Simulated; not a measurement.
**ClGaH2: molecular dynamics**

Purpose: to follow the molecule's vibrations and see whether its bonds hold. The start is relaxed first. Runs: 40 steps of 3 fs at constant energy, with velocities drawn for 500 K; 150 steps of 0.5 fs under a Langevin thermostat at 400 K.

Program: an electronic-structure code. Level of theory: RKS B3LYP-D4/def2-SVPD. These are calculated values, not measurements.

## (1) Starting point

Bond lengths: Ga1–Cl2 2.240 Å, Ga1–H3 1.570 Å, Ga1–H4 1.570 Å. Angles: Cl2–Ga1–H3 120.0°, Cl2–Ga1–H4 120.0°, H3–Ga1–H4 120.0°.

As a file:

```xyz
4

Ga    0.0000    0.0000    0.0000
Cl    0.0000    0.0000    2.2400
H     1.3596    0.0000   -0.7850
H    -1.3596    0.0000   -0.7850
```

## (2) Relaxing the start

Contents of input.yaml:

```yaml
crystal:
  periodic: [false, false, false]
  atoms:
    - { symbol: Ga, position_ang: [0.0, 0.0, 0.0] }
    - { symbol: Cl, position_ang: [0.0, 0.0, 2.24] }
    - { symbol: H, position_ang: [1.3596, 0.0, -0.785] }
    - { symbol: H, position_ang: [-1.3596, 0.0, -0.785] }
basis:
  gaussian: { orbitals: def2-SVPD }
hamiltonian:
  xc: b3lyp
  dispersion: d4
relax:
  f_tol: 0.02
  max_steps: 40
```

On the command line:

```sh
$ dft run input.yaml --threads 1 --pin off --max-ram 2048MiB --backend cpu --events-out ev --progress --plain --runs-dir out
```

What it wrote (excerpt; [...] marks lines left out):

```text
Warning: RAYON_NUM_THREADS=1 ignored (pool sized by the plan → 1); use --threads N
[...]
Functional definition: B3LYP
[...]
823 factors; integrals over basis functions are off by at most 3.5e-4 eV
[...]
mean field -64925.63301959 eV, -2385.9730052953 hartree, gradient 4.8e-5 eV, S^2 0.000000; 0 other end points of the search recorded, 0 dependent functions left out
[...]
reference -64925.63324871 eV, -2385.9730137151 hartree; 25, 25 occupied and 56, 56 virtual orbitals, 823 factors
relax step   1: F+E_penalty+E_count = -64925.73383412 eV  Δ(F+E_penalty+E_count) = +0.000e0 eV  max|allowed force component| = 8.202e-1 eV/Å  Δτ_max = 0.0000 Å  (26 SCF iters, accepted)
[...]
relax step   3: F+E_penalty+E_count = -64925.80338960 eV  Δ(F+E_penalty+E_count) = -6.695e-3 eV  max|allowed force component| = 6.499e-2 eV/Å  Δτ_max = 0.0275 Å  (26 SCF iters, accepted)
[...]
relax step   4: F+E_penalty+E_count = -64925.80375637 eV  Δ(F+E_penalty+E_count) = -3.668e-4 eV  max|allowed force component| = 1.116e-3 eV/Å  Δτ_max = 0.0054 Å  (27 SCF iters, accepted)
823 factors; integrals over basis functions are off by at most 4.1e-4 eV
mean field -64925.70100888 eV, -2385.9755038556 hartree, gradient 4.9e-5 eV, S^2 0.000000; 1 other end points of the search recorded, 0 dependent functions left out
[...]
reference -64925.70123436 eV, -2385.9755121419 hartree; 25, 25 occupied and 56, 56 virtual orbitals, 823 factors
Total energy: -64925.80398185 eV, -2385.9792880424 hartree
Atom 0 at     0.000000    -0.000000    -0.055160 Å, force    -0.000000     0.000000     0.001116 eV/Å
Atom 1 at    -0.000000     0.000000     2.132134 Å, force     0.000000    -0.000000    -0.000991 eV/Å
Atom 2 at     1.414811     0.000000    -0.703487 Å, force     0.000360    -0.000000    -0.000062 eV/Å
Atom 3 at    -1.414811     0.000000    -0.703487 Å, force    -0.000360    -0.000000    -0.000062 eV/Å
Dipole moment:    -0.000000     0.000000    -0.470334 e Å
```

Wall time 7 s (1 thread of Intel Xeon 6975P-C (Granite Rapids), shared host); peak memory 0.17 GiB.

Step by step:

| step | energy from step 1 (eV) | largest force component (eV/Å) |
| --- | --- | --- |
| 1 | 0.0000 | 0.8202 |
| 2 | -0.0629 | 0.2675 |
| 3 | -0.0696 | 0.0650 |
| 4 | -0.0699 | 0.0011 |

Step 1 is the start.

After: Bond lengths: Ga1–Cl2 2.187 Å, Ga1–H3 1.556 Å, Ga1–H4 1.556 Å. Angles: Cl2–Ga1–H3 114.6°, Cl2–Ga1–H4 114.6°, H3–Ga1–H4 130.8°.

## (3) Run 1

40 steps of 3 fs at constant energy, with velocities drawn for 500 K, from the relaxed start.

Contents of input.yaml:

```yaml
crystal:
  periodic: [false, false, false]
  atoms:
    - { symbol: Ga, position_ang: [0.0, 0.0, -0.05516] }
    - { symbol: Cl, position_ang: [0.0, 0.0, 2.132134] }
    - { symbol: H, position_ang: [1.414811, 0.0, -0.703487] }
    - { symbol: H, position_ang: [-1.414811, 0.0, -0.703487] }
basis:
  gaussian: { orbitals: def2-SVPD }
hamiltonian:
  xc: b3lyp
  dispersion: d4
md:
  timestep: 3.0
  n_steps: 40
  ensemble: nve
  temperature: 500.0
  initial_velocities: maxwell_boltzmann
  seed: 288391
```

On the command line:

```sh
$ dft run input.yaml --threads 1 --pin off --max-ram 2048MiB --backend cpu --events-out ev --progress --plain --runs-dir out
```

What it wrote (excerpt; [...] marks lines left out):

```text
Warning: RAYON_NUM_THREADS=1 ignored (pool sized by the plan → 1); use --threads N
[...]
[... 1 set-up line as earlier in the session ...]
[...]
823 factors; integrals over basis functions are off by at most 4.1e-4 eV
[...]
mean field -64925.70100886 eV, -2385.9755038549 hartree, gradient 4.8e-5 eV, S^2 0.000000; 0 other end points of the search recorded, 0 dependent functions left out
[...]
reference -64925.70123434 eV, -2385.9755121412 hartree; 25, 25 occupied and 56, 56 virtual orbitals, 823 factors
md step     0: t =     0.00 fs  T =   500.0 K  F+E_penalty+E_count = -64925.80375634 eV  E_kin = 0.129260 eV  conserved = -64925.67449634 eV  (26 SCF iters)
[...]
md step    10: t =    30.00 fs  T =   277.4 K  F+E_penalty+E_count = -64925.73823726 eV  E_kin = 0.071725 eV  conserved = -64925.66651232 eV  (26 SCF iters, 7 dispersion substeps)
[...]
md step    30: t =    90.00 fs  T =   279.0 K  F+E_penalty+E_count = -64925.72459679 eV  E_kin = 0.072122 eV  conserved = -64925.65247434 eV  (27 SCF iters, 7 dispersion substeps)
[...]
md step    39: t =   117.00 fs  T =   339.9 K  F+E_penalty+E_count = -64925.75106116 eV  E_kin = 0.087863 eV  conserved = -64925.66319786 eV  (26 SCF iters, 7 dispersion substeps)
[...]
md step    40: t =   120.00 fs  T =   338.1 K  F+E_penalty+E_count = -64925.75810664 eV  E_kin = 0.087412 eV  conserved = -64925.67069426 eV  (25 SCF iters, 7 dispersion substeps)
Total energy: -64925.75833360 eV, -2385.9776105001 hartree
Atom 0 at     0.000940    -0.001690    -0.046356 Å, force    -0.056904     0.264216    -0.070052 eV/Å
Atom 1 at    -0.001206    -0.001653     2.118165 Å, force     0.030799    -0.070379     0.224502 eV/Å
Atom 2 at     1.334917     0.093670    -0.783225 Å, force     0.565333    -0.094456    -0.068505 eV/Å
Atom 3 at    -1.357510     0.081314    -0.741419 Å, force    -0.539228    -0.099381    -0.085945 eV/Å
Dipole moment:     0.007480    -0.036473    -0.405532 e Å
```

It took 56 s on 1 thread of Intel Xeon 6975P-C (Granite Rapids), shared host; peak memory 0.17 GiB.

## (4) The trajectory

The trajectory, every 3 steps (energies from step 0):

| time (fs) | T (K) | potential energy change (meV/atom) | total energy change (meV/atom) |
| --- | --- | --- | --- |
| 0.0 | 500 | 0.0 | 0.00 |
| 9.0 | 302 | 13.0 | 0.24 |
| 18.0 | 171 | 25.1 | 3.83 |
| 27.0 | 218 | 23.7 | 5.47 |
| 36.0 | 143 | 28.7 | 5.67 |
| 45.0 | 304 | 16.9 | 4.26 |
| 54.0 | 228 | 20.6 | 3.07 |
| 63.0 | 279 | 14.6 | 0.25 |
| 72.0 | 351 | 9.8 | 0.17 |
| 81.0 | 261 | 19.4 | 3.92 |
| 90.0 | 279 | 19.8 | 5.51 |
| 99.0 | 70 | 33.5 | 5.76 |
| 108.0 | 166 | 25.9 | 4.29 |
| 117.0 | 340 | 13.2 | 2.82 |
| 120.0 | 338 | 11.4 | 0.95 |

time (fs), T (K) and a bar:
```
      0.0        500 ##############################
      6.0        261 #############
      9.0        302 ################
     15.0        221 ###########
     21.0        146 #####
     27.0        218 ##########
     30.0        277 ##############
     36.0        143 #####
     42.0        314 #################
     48.0        406 #######################
     51.0        164 #######
     57.0        213 ##########
     63.0        279 ###############
     69.0        205 #########
     72.0        351 ####################
     78.0        331 ##################
     84.0        220 ##########
     90.0        279 ###############
     93.0        332 ##################
     99.0         70 
    105.0        131 ####
    111.0        359 ####################
    114.0        208 ##########
    120.0        338 ###################
```

## (5) Positions and forces

Positions (Å) and forces (eV/Å):

```xyz
4
time_fs=15.0 T=221 dE=0.0742
Ga   -0.001   -0.003   -0.036    0.016    0.302   -0.501
Cl    0.001    0.002    2.088   -0.036   -0.084    1.149
H     1.431    0.092   -0.571    0.273   -0.108   -0.349
H    -1.417    0.092   -0.615   -0.253   -0.111   -0.298
4
time_fs=30.0 T=277 dE=0.0655
Ga    0.000    0.001   -0.038   -0.024   -0.077   -0.326
Cl    0.000   -0.001    2.103   -0.007    0.021    0.549
H     1.329   -0.025   -0.772    0.722    0.028   -0.123
H    -1.326   -0.026   -0.783   -0.690    0.028   -0.100
4
time_fs=45.0 T=304 dE=0.0677
Ga    0.001    0.004   -0.065   -0.086   -0.214    1.050
Cl   -0.001   -0.002    2.151    0.029    0.068   -0.354
H     1.351   -0.078   -0.709    0.918    0.073   -0.354
H    -1.371   -0.081   -0.670   -0.861    0.073   -0.343
4
time_fs=60.0 T=68 dE=0.1393
Ga    0.001   -0.001   -0.083   -0.064    0.118    1.806
Cl   -0.001   -0.001    2.179    0.018   -0.043   -0.670
H     1.393    0.054   -0.585    1.070   -0.035   -0.573
H    -1.404    0.050   -0.561   -1.024   -0.040   -0.563
4
time_fs=75.0 T=166 dE=0.1155
Ga   -0.001   -0.001   -0.071   -0.015    0.157    1.358
Cl    0.001   -0.001    2.166   -0.023   -0.053   -0.689
H     1.328    0.071   -0.740    1.170   -0.048   -0.347
H    -1.315    0.065   -0.773   -1.133   -0.056   -0.323
4
time_fs=90.0 T=279 dE=0.0792
Ga   -0.001    0.004   -0.047    0.009   -0.183    0.408
Cl    0.001   -0.004    2.116   -0.029    0.061    0.332
H     1.348   -0.064   -0.689    1.017    0.064   -0.382
H    -1.331   -0.073   -0.728   -0.997    0.059   -0.359
4
time_fs=105.0 T=131 dE=0.1091
Ga    0.000    0.003   -0.035   -0.023   -0.127   -0.228
Cl   -0.001   -0.004    2.085    0.015    0.040    1.259
H     1.399   -0.037   -0.582    0.732    0.046   -0.511
H    -1.405   -0.049   -0.564   -0.724    0.040   -0.520
4
time_fs=120.0 T=338 dE=0.0456
Ga    0.001   -0.002   -0.046   -0.057    0.264   -0.070
Cl   -0.001   -0.002    2.118    0.031   -0.070    0.225
H     1.335    0.094   -0.783    0.565   -0.095   -0.069
H    -1.357    0.081   -0.741   -0.539   -0.099   -0.086
```

On run 1: The temperature starts at 500 K and averages 246 K in the second half, where it ranges from 68 to 432 K. About half is expected from a start at a minimum: kinetic energy passes into potential energy until both shares match. The total energy strays from its start by at most 7.60 meV/atom, 46 % of the mean kinetic energy, which is poor: the step of 3 fs is too long for the fastest motion. No bond forms or breaks.

## (6) Run 2

150 steps of 0.5 fs under a Langevin thermostat at 400 K, from the relaxed start.

input.yaml: that of step 3 with these lines changed.

```diff
@@ -13,7 +13,8 @@
 md:
-  timestep: 3.0
-  n_steps: 40
-  ensemble: nve
-  temperature: 500.0
+  timestep: 0.5
+  n_steps: 150
+  ensemble: nvt_langevin
+  temperature: 400.0
   initial_velocities: maxwell_boltzmann
-  seed: 288391
+  seed: 590528
+  friction: 0.01
```

On the command line:

```sh
$ dft run input.yaml --threads 1 --pin off --max-ram 2048MiB --backend cpu --events-out ev --progress --plain --runs-dir out
```

What it wrote (excerpt; [...] marks lines left out):

```text
Warning: RAYON_NUM_THREADS=1 ignored (pool sized by the plan → 1); use --threads N
[...]
[... 1 set-up line as earlier in the session ...]
[...]
823 factors; integrals over basis functions are off by at most 4.1e-4 eV
[...]
mean field -64925.70100886 eV, -2385.9755038549 hartree, gradient 4.8e-5 eV, S^2 0.000000; 0 other end points of the search recorded, 0 dependent functions left out
[...]
reference -64925.70123434 eV, -2385.9755121412 hartree; 25, 25 occupied and 56, 56 virtual orbitals, 823 factors
md step     0: t =     0.00 fs  T =   300.0 K  F+E_penalty+E_count = -64925.80375634 eV  E_kin = 0.155112 eV  (26 SCF iters)
[...]
md step    19: t =     9.50 fs  T =   212.8 K  F+E_penalty+E_count = -64925.79234680 eV  E_kin = 0.110027 eV  (26 SCF iters, 3 dispersion substeps)
[...]
md step    38: t =    19.00 fs  T =   245.6 K  F+E_penalty+E_count = -64925.78521707 eV  E_kin = 0.126981 eV  (26 SCF iters, 3 dispersion substeps)
[...]
md step    57: t =    28.50 fs  T =   339.6 K  F+E_penalty+E_count = -64925.76455123 eV  E_kin = 0.175574 eV  (27 SCF iters, 3 dispersion substeps)
[...]
md step    74: t =    37.00 fs  T =   246.4 K  F+E_penalty+E_count = -64925.71021025 eV  E_kin = 0.127418 eV  (27 SCF iters, 3 dispersion substeps)
md step    75: t =    37.50 fs  T =   211.5 K  F+E_penalty+E_count = -64925.70199821 eV  E_kin = 0.109348 eV  (26 SCF iters, 3 dispersion substeps)
```

## (7) More of the same log: dynamics from the start

The log, continued (excerpt; [...] marks lines left out):

```text
md step    76: t =    38.00 fs  T =   185.8 K  F+E_penalty+E_count = -64925.69660325 eV  E_kin = 0.096065 eV  (26 SCF iters, 3 dispersion substeps)
[...]
md step    94: t =    47.00 fs  T =   271.6 K  F+E_penalty+E_count = -64925.71663662 eV  E_kin = 0.140433 eV  (25 SCF iters, 3 dispersion substeps)
[...]
md step   112: t =    56.00 fs  T =   291.6 K  F+E_penalty+E_count = -64925.72496593 eV  E_kin = 0.150773 eV  (25 SCF iters, 3 dispersion substeps)
[...]
md step   130: t =    65.00 fs  T =   267.7 K  F+E_penalty+E_count = -64925.72091663 eV  E_kin = 0.138395 eV  (25 SCF iters, 3 dispersion substeps)
[...]
md step   148: t =    74.00 fs  T =   379.2 K  F+E_penalty+E_count = -64925.75885347 eV  E_kin = 0.196054 eV  (26 SCF iters, 3 dispersion substeps)
[...]
md step   149: t =    74.50 fs  T =   369.4 K  F+E_penalty+E_count = -64925.76710780 eV  E_kin = 0.190999 eV  (26 SCF iters, 3 dispersion substeps)
[...]
md step   150: t =    75.00 fs  T =   358.0 K  F+E_penalty+E_count = -64925.77226154 eV  E_kin = 0.185101 eV  (25 SCF iters, 3 dispersion substeps)
Total energy: -64925.77248837 eV, -2385.9781306785 hartree
Atom 0 at     0.092657    -0.150833     0.043354 Å, force     0.048832    -0.301109    -0.907969 eV/Å
Atom 1 at     0.287181     0.178485     2.143213 Å, force    -0.034658     0.168480     0.783480 eV/Å
Atom 2 at     1.473380    -0.481250    -0.631310 Å, force    -0.191323     0.076843    -0.010348 eV/Å
Atom 3 at    -1.345145    -0.112106    -0.589182 Å, force     0.177149     0.055786     0.134837 eV/Å
Dipole moment:    -0.055709    -0.043971    -0.395699 e Å
```

Run time: 3.7 min. Hardware: 1 thread of Intel Xeon 6975P-C (Granite Rapids), shared host; peak memory 0.18 GiB.

## (8) The trajectory

One step in 6; energies are changes from step 0:

| time (fs) | T (K) | potential energy change (meV/atom) |
| --- | --- | --- |
| 0.0 | 300 | 0.0 |
| 3.0 | 179 | 5.4 |
| 6.0 | 188 | 7.0 |
| 9.0 | 206 | 3.0 |
| 12.0 | 149 | 5.6 |
| 15.0 | 151 | 4.4 |
| 18.0 | 236 | 2.6 |
| 21.0 | 212 | 10.0 |
| 24.0 | 267 | 6.2 |
| 27.0 | 414 | 4.1 |
| 30.0 | 287 | 13.8 |
| 33.0 | 346 | 7.4 |
| 36.0 | 318 | 17.7 |
| 39.0 | 187 | 27.2 |
| 42.0 | 279 | 16.5 |
| 45.0 | 277 | 23.2 |
| 48.0 | 324 | 15.1 |
| 51.0 | 518 | 2.8 |
| 54.0 | 330 | 18.7 |
| 57.0 | 296 | 15.9 |
| 60.0 | 291 | 15.0 |
| 63.0 | 188 | 30.7 |
| 66.0 | 330 | 14.6 |
| 69.0 | 291 | 16.1 |
| 72.0 | 315 | 20.9 |
| 75.0 | 358 | 7.9 |

time (fs), T (K) and a bar:
```
      0.0        300 ##################
      3.5        149 #
      6.5        215 ########
     10.0        194 ######
     13.0        143 
     16.5        187 #####
     19.5        265 ##############
     23.0        249 ############
     26.0        348 #######################
     29.5        279 ###############
     32.5        321 ####################
     36.0        318 ####################
     39.0        187 #####
     42.5        271 ##############
     45.5        274 ###############
     49.0        400 #############################
     52.0        412 ##############################
     55.5        291 ################
     58.5        350 #######################
     62.0        219 ########
     65.0        268 ##############
     68.5        316 ###################
     71.5        340 ######################
     75.0        358 ########################
```

## (9) Positions and forces

Extended XYZ, with forces in eV/Å:

```xyz
4
time_fs=9.5 T=213 dE=0.0114
Ga   -0.016   -0.009   -0.052    0.014   -0.154    0.095
Cl    0.049    0.028    2.133   -0.045    0.036    0.093
H     1.419   -0.024   -0.653   -0.072    0.054   -0.137
H    -1.460   -0.105   -0.633    0.103    0.063   -0.052
4
time_fs=19.0 T=246 dE=0.0185
Ga   -0.016   -0.023   -0.037    0.428   -0.003   -0.363
Cl    0.098    0.049    2.131   -0.023    0.008    0.253
H     1.431   -0.004   -0.713   -0.555   -0.010    0.128
H    -1.472   -0.084   -0.605    0.149    0.005   -0.018
4
time_fs=28.0 T=356 dE=0.0311
Ga   -0.006   -0.038   -0.023    0.041    0.071    0.142
Cl    0.147    0.087    2.131    0.048    0.002    0.344
H     1.310   -0.056   -0.780    0.568   -0.037   -0.264
H    -1.425   -0.050   -0.552   -0.657   -0.036   -0.222
4
time_fs=37.5 T=211 dE=0.1018
Ga    0.008   -0.058   -0.008   -0.193   -0.005   -1.280
Cl    0.196    0.118    2.145    0.099   -0.013    0.065
H     1.288   -0.141   -1.012   -0.491    0.032    0.775
H    -1.489   -0.058   -0.622    0.585   -0.014    0.439
4
time_fs=47.0 T=272 dE=0.0871
Ga    0.012   -0.089   -0.004   -0.124    0.070    0.602
Cl    0.232    0.143    2.159    0.084   -0.014   -0.108
H     1.199   -0.226   -0.909    1.016   -0.069   -0.350
H    -1.400   -0.104   -0.519   -0.977    0.014   -0.144
4
time_fs=56.0 T=292 dE=0.0788
Ga    0.031   -0.121   -0.001    0.121   -0.261   -0.207
Cl    0.253    0.158    2.160    0.077    0.051    0.059
H     1.458   -0.307   -0.753   -0.884    0.151    0.270
H    -1.530   -0.194   -0.354    0.685    0.059   -0.123
4
time_fs=65.5 T=305 dE=0.0692
Ga    0.063   -0.138    0.010    0.306   -0.126    0.402
Cl    0.273    0.166    2.149   -0.013    0.119    0.462
H     1.461   -0.358   -0.563    0.259   -0.020   -0.460
H    -1.395   -0.172   -0.390   -0.552    0.027   -0.405
4
time_fs=75.0 T=358 dE=0.0315
Ga    0.093   -0.151    0.043    0.049   -0.301   -0.908
Cl    0.287    0.178    2.143   -0.035    0.169    0.783
H     1.473   -0.481   -0.631   -0.191    0.077   -0.010
H    -1.345   -0.112   -0.589    0.177    0.056    0.135
```

Reading of run 2. The bonding pattern survives the run.

## (10) Outcome

```
                                 quantity                                    value
                  relaxation of the start                  3 moves, 0.070 eV lower
                            run 1: length                         40 steps of 3 fs
  run 1: temperature, first and last step                            500 and 338 K
          run 1: temperature, second half             mean 246 K, from 68 to 432 K
     run 1: potential energy, second half  +20 meV/atom from this run's first step
run 1: largest change of the total energy                            7.60 meV/atom
            run 1: bonds formed or broken                                        0
                            run 2: length                      150 steps of 0.5 fs
  run 2: temperature, first and last step                            300 and 358 K
          run 2: temperature, second half            mean 306 K, from 181 to 518 K
     run 2: potential energy, second half  +18 meV/atom from this run's first step
            run 2: bonds formed or broken                                        0
```

Mean temperatures of the second halves: 246 K, 306 K. No bond formed or broke in any run. A run of 75 fs with 4 atoms shows the motion but fixes no equilibrium value. The nuclei move classically, without zero-point motion, which matters most for hydrogen.
